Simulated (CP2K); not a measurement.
# BLYP-D3(BJ)/DZVP-MOLOPT-SR-GTH (core potential) run of GeSe (Germanium monoselenide)

What is the energy change on altering one bond length of GeSe (Germanium monoselenide) at BLYP-D3(BJ)/DZVP-MOLOPT-SR-GTH (core potential)? 

The results are computed with CP2K 2026.2.

2 further runs of the same task are left out: 2 that didn't finish.

### 1 The molecule

GeSe has 2 atoms, charge 0, and is taken as a singlet. As SMILES, `[Ge-]#[Se+]`. Geometry: the measured bond length.

Bond lengths: Ge1–Se2 2.135 Å.

### 2 The energy at BLYP-D3(BJ)/DZVP-MOLOPT-SR-GTH (core potential)

Contents of calc.inp:

```
&GLOBAL
  PROJECT_NAME calc
  RUN_TYPE ENERGY
  PRINT_LEVEL MEDIUM
&END GLOBAL

&FORCE_EVAL
  METHOD Quickstep
  &DFT
    BASIS_SET_FILE_NAME BASIS_MOLOPT
    POTENTIAL_FILE_NAME GTH_POTENTIALS
    &QS
      METHOD GPW
      EPS_DEFAULT 1.0E-10
    &END QS
    &MGRID
      CUTOFF 400
      REL_CUTOFF 50
      NGRIDS 4
    &END MGRID
    &POISSON
      PERIODIC NONE
      POISSON_SOLVER MULTIPOLE
    &END POISSON
    &SCF
      SCF_GUESS ATOMIC
      EPS_SCF 1.0E-06
      MAX_SCF 40
      &OT
        MINIMIZER CG
        PRECONDITIONER FULL_SINGLE_INVERSE
      &END OT
      &OUTER_SCF
        EPS_SCF 1.0E-06
        MAX_SCF 10
      &END OUTER_SCF
    &END SCF
    &XC
      &XC_FUNCTIONAL BLYP
      &END XC_FUNCTIONAL
      &VDW_POTENTIAL
        POTENTIAL_TYPE PAIR_POTENTIAL
        &PAIR_POTENTIAL
          TYPE DFTD3(BJ)
          PARAMETER_FILE_NAME dftd3.dat
          REFERENCE_FUNCTIONAL BLYP
          R_CUTOFF 15
        &END PAIR_POTENTIAL
      &END VDW_POTENTIAL
    &END XC
    &PRINT
      &MOMENTS
        PERIODIC F
        REFERENCE COM
        MAX_MOMENT 1
      &END MOMENTS
      &MO_CUBES
        NLUMO 3
        NHOMO -1
        WRITE_CUBE F
      &END MO_CUBES
      &HIRSHFELD OFF
      &END HIRSHFELD
    &END PRINT
  &END DFT
  &SUBSYS
    &CELL
      ABC 7 7 9.1
      PERIODIC NONE
    &END CELL
    &COORD
      Ge     0.000000     0.000000     0.000000
      Se     0.000000     0.000000     2.134629
    &END COORD
    &TOPOLOGY
      &CENTER_COORDINATES
      &END CENTER_COORDINATES
    &END TOPOLOGY
    &KIND Ge
      BASIS_SET DZVP-MOLOPT-SR-GTH-q4
      POTENTIAL GTH-BLYP-q4
    &END KIND
    &KIND Se
      BASIS_SET DZVP-MOLOPT-SR-GTH-q6
      POTENTIAL GTH-BLYP-q6
    &END KIND
  &END SUBSYS
&END FORCE_EVAL
```

On the command line:

```console
OMP_NUM_THREADS=1 cp2k.psmp -i calc.inp -o calc.out
```

Standard output, cut to the lines that bear on the results:

```text
CP2K| version string:                                       CP2K version 2026.2
[...]
 GLOBAL| Method name                                                        CP2K
[...]
 GLOBAL| Run type                                                         ENERGY
[...]
 DFT| Spin restricted Kohn-Sham (RKS) calculation                            RKS
 DFT| Multiplicity                                                             1
[...]
 DFT| Charge                                                                   0
[...]
 FUNCTIONAL| BECKE88:
 FUNCTIONAL| LYP:
[...]
 QS| Method:                                                                 GPW
[...]
 QS| Density cutoff [a.u.]:                                                200.0
[...]
 QS| Relative density cutoff [a.u.]:                                        25.0
[...]
                             - Atoms:                                          2
[...]
                             - Spherical basis functions:                     26
[...]
 Number of electrons:                                                         10
[...]
     1 OT CG       0.80E-01    0.3     0.17037192       -12.8230359884 -1.28E+01
[...]
    24 OT CG       0.85E-01    0.4     0.00000095       -13.2746389850 -2.10E-11
  *** SCF run converged in    24 steps ***
[...]
  Overlap energy of the core charge distribution:               0.00000033364635
  Self energy of the core charge distribution:                -28.27093773768714
  Core Hamiltonian energy:                                      6.35737863755458
  Hartree energy:                                              11.71777198361219
  Exchange-correlation energy:                                 -3.07494862592670
  Dispersion energy:                                           -0.00390357624227
  Total energy:                                               -13.27463898504298
[...]
                     Mulliken Population Analysis
 #  Atom  Element  Kind  Atomic population                           Net charge
       1     Ge       1          3.694962                              0.305038
       2     Se       2          6.305038                             -0.305038
 # Total charge                             10.000000                 -0.000000
[...]
  Dipole moment [Debye]
    X= -0.1592746E-05 Y=  0.3388410E-05 Z= -0.1858891E+01  Total=      1.8588908
[...]
 HOMO - LUMO gap [eV] :    3.426460
 ENERGY| Total FORCE_EVAL ( QS ) energy [hartree]            -13.274638985042978
[...]
```

It took 14 s on 1 thread of Arm Neoverse V2, shared host; peak memory 0.49 GiB.

### 3 The distorted shape, same level

Contents of gas.inp:

```
&FORCE_EVAL
   METHOD QUICKSTEP
   &DFT
      BASIS_SET_FILE_NAME BASIS_MOLOPT
      POTENTIAL_FILE_NAME GTH_POTENTIALS
      &QS
         METHOD GPW
         EPS_DEFAULT 1.0E-10
      &END QS
      ! real-space grids
      &MGRID
         CUTOFF 400
         REL_CUTOFF 50
         NGRIDS 4
      &END MGRID
      ! cluster boundary conditions
      &POISSON
         PERIODIC NONE
         POISSON_SOLVER MULTIPOLE
      &END POISSON
      &SCF
         SCF_GUESS ATOMIC
         EPS_SCF 1.0E-06
         MAX_SCF 80
         ADDED_MOS 5
         &DIAGONALIZATION
            ALGORITHM STANDARD
         &END DIAGONALIZATION
         &MIXING
            METHOD PULAY_MIXING
            ALPHA 0.4
            NBUFFER 4
         &END MIXING
      &END SCF
      &XC
         &XC_FUNCTIONAL BLYP
         &END XC_FUNCTIONAL
         &VDW_POTENTIAL
            POTENTIAL_TYPE PAIR_POTENTIAL
            &PAIR_POTENTIAL
               TYPE DFTD3(BJ)
               PARAMETER_FILE_NAME dftd3.dat
               REFERENCE_FUNCTIONAL BLYP
               R_CUTOFF 15
            &END PAIR_POTENTIAL
         &END VDW_POTENTIAL
      &END XC
      &PRINT
         &MOMENTS
            PERIODIC F
            REFERENCE COM
            MAX_MOMENT 1
         &END MOMENTS
         &MO ON
            ENERGIES T
            OCCUPATION_NUMBERS T
            NDIGITS 6
            &EACH
               QS_SCF 0
            &END EACH
            ADD_LAST NUMERIC
         &END MO
         &HIRSHFELD OFF
         &END HIRSHFELD
      &END PRINT
   &END DFT
   ! atoms, cell and kinds
   &SUBSYS
      &CELL
         ABC 7 7 9.5
         PERIODIC NONE
      &END CELL
      &COORD
         SCALED T
         Ge   0.50000000   0.50000000   0.37080000
         Se   0.50000000   0.50000000   0.62920000
      &END COORD
      &KIND Ge
         BASIS_SET DZVP-MOLOPT-SR-GTH-q4
         POTENTIAL GTH-BLYP-q4
      &END KIND
      &KIND Se
         BASIS_SET DZVP-MOLOPT-SR-GTH-q6
         POTENTIAL GTH-BLYP-q6
      &END KIND
   &END SUBSYS
&END FORCE_EVAL

&GLOBAL
   PROJECT gas
   RUN_TYPE ENERGY
   PRINT_LEVEL MEDIUM
&END GLOBAL
```

On the command line:

```console
OMP_NUM_THREADS=1 cp2k.psmp -i gas.inp > gas.out 2>&1
```

Standard output, cut to the lines that bear on the results:

```text
CP2K| version string:                                       CP2K version 2026.2
[...]
 GLOBAL| Method name                                                        CP2K
[...]
 GLOBAL| Run type                                                         ENERGY
[...]
 DFT| Spin restricted Kohn-Sham (RKS) calculation                            RKS
 DFT| Multiplicity                                                             1
[...]
 DFT| Charge                                                                   0
[...]
 FUNCTIONAL| BECKE88:
 FUNCTIONAL| LYP:
[...]
 QS| Method:                                                                 GPW
[...]
 QS| Density cutoff [a.u.]:                                                200.0
[...]
 QS| Relative density cutoff [a.u.]:                                        25.0
[...]
                             - Atoms:                                          2
[...]
                             - Spherical basis functions:                     26
[...]
 Number of electrons:                                                         10
[...]
     1 NoMix/Diag. 0.40E+00    0.3     0.60802532       -13.1199291292 -1.31E+01
[...]
    16 Pulay/Diag. 0.40E+00    0.4     0.00000020       -13.2528200035  7.60E-07
  *** SCF run converged in    16 steps ***
[...]
  Overlap energy of the core charge distribution:               0.00000000218633
  Self energy of the core charge distribution:                -28.27093773768714
  Core Hamiltonian energy:                                      6.17621077167952
  Hartree energy:                                              11.84885371026866
  Exchange-correlation energy:                                 -3.00308021954231
  Dispersion energy:                                           -0.00386653040259
  Total energy:                                               -13.25282000349751
[...]
                     Mulliken Population Analysis
 #  Atom  Element  Kind  Atomic population                           Net charge
       1     Ge       1          3.684653                              0.315347
       2     Se       2          6.315347                             -0.315347
 # Total charge                             10.000000                 -0.000000
[...]
  Dipole moment [Debye]
    X=  0.2445205E-11 Y=  0.2455719E-11 Z= -0.2908567E+01  Total=      2.9085675
 ENERGY| Total FORCE_EVAL ( QS ) energy [hartree]            -13.252820003497508
[...]
```

It took 6.9 s on 1 thread of Arm Neoverse V2, shared host; peak memory 0.65 GiB.

### 4 Summary of results

Level: BLYP-D3(BJ)/DZVP-MOLOPT-SR-GTH (core potential).

| quantity | value |
| --- | --- |
| first shape: total energy | -13.27464 Eh |
| first shape: dipole moment | 1.86 D |
| first shape: HOMO energy | -5.87 eV |
| first shape: LUMO energy | -2.45 eV |
| first shape: HOMO–LUMO gap | 3.43 eV |
| first shape: dispersion energy | -10.25 kJ/mol |
| distorted shape: total energy | -13.25282 Eh |
| distorted shape: dipole moment | 2.91 D |
| distorted shape: HOMO energy | -5.30 eV |
| distorted shape: LUMO energy | -3.08 eV |
| distorted shape: HOMO–LUMO gap | 2.23 eV |
| distorted shape: dispersion energy | -10.15 kJ/mol |
| energy change with the Ge1–Se2 bond stretched from 2.135 to 2.455 Å | 0.594 eV |

In words: With the Ge1–Se2 bond stretched from 2.135 to 2.455 Å the energy rises by 0.59 eV (57.3 kJ/mol). The first shape isn't relaxed at this level, so the change isn't measured from a minimum.
